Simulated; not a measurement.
Consider vertical energies of changing the electron count of CH5BIN, SMILES NBCI (Python API).

The script, `ch5bin_ip.py`:
```python
"""Vertical ionisation energy of CH5BIN."""

import dft as az


def single_point(molecule, charge=0, unpaired=0):
    calc = (
        molecule.calculation()
        .basis(gaussian="def2-SVPD")
        .functional("r2scan0")
    )
    if charge:
        calc = calc.charge(charge)
    if unpaired:
        calc = calc.spin("collinear", total=unpaired)
    return calc.run(threads=1).report["free_energy_ev"]


def main() -> None:
    geometry_ang = [
        ("N", [-0.5571, 1.2241, -0.5008]),
        ("B", [0.4456, 0.3448, 0.0821]),
        ("C", [0.1269, -1.1982, 0.3158]),
        ("I", [-1.7413, -1.762, -0.2656]),
        ("H", [-0.1878, 1.6855, -1.3896]),
        ("H", [-0.7543, 2.0601, 0.17]),
        ("H", [1.5358, 0.7874, 0.3747]),
        ("H", [0.3246, -1.4052, 1.4024]),
        ("H", [0.8961, -1.7829, -0.2062]),
    ]
    molecule = az.Crystal.molecule()
    for symbol, xyz in geometry_ang:
        molecule = molecule.atom(symbol, xyz)

    # total-energy differences at one geometry
    parent = single_point(molecule, 0, 0)
    cation = single_point(molecule, 1, 1)
    print(f"E(N)   = {parent:.5f} eV")
    print(f"E(N-1) = {cation:.5f} eV  (1 unpaired)")
    print(f"vertical ionisation energy {cation - parent:.3f} eV")


if __name__ == "__main__":
    main()
```

What does it cost to change the electron count at this fixed geometry?

At this unrelaxed geometry removing an electron costs 8.85 eV.

What the script printed:

```console
$ python ch5bin_ip.py
E(N)   = -11383.28144 eV
E(N-1) = -11374.42729 eV  (1 unpaired)
vertical ionisation energy 8.854 eV
```

Total energies depend on the basis set; only differences at equal settings carry meaning. The geometry is a force-field or estimated start, not a minimum of this method, and the basis set is short of its limit. All parts are taken at fixed geometry, without zero-point energy. At an unrelaxed start these energies can be a whole eV from those at the minimum, and a small affinity can change sign. def2 sets replace the cores of elements past krypton by effective core potentials. Run time: 18 s on 1 thread of Intel(R) Xeon(R) 6975P-C (Granite Rapids) (shared host), peak memory 0.5 GiB.
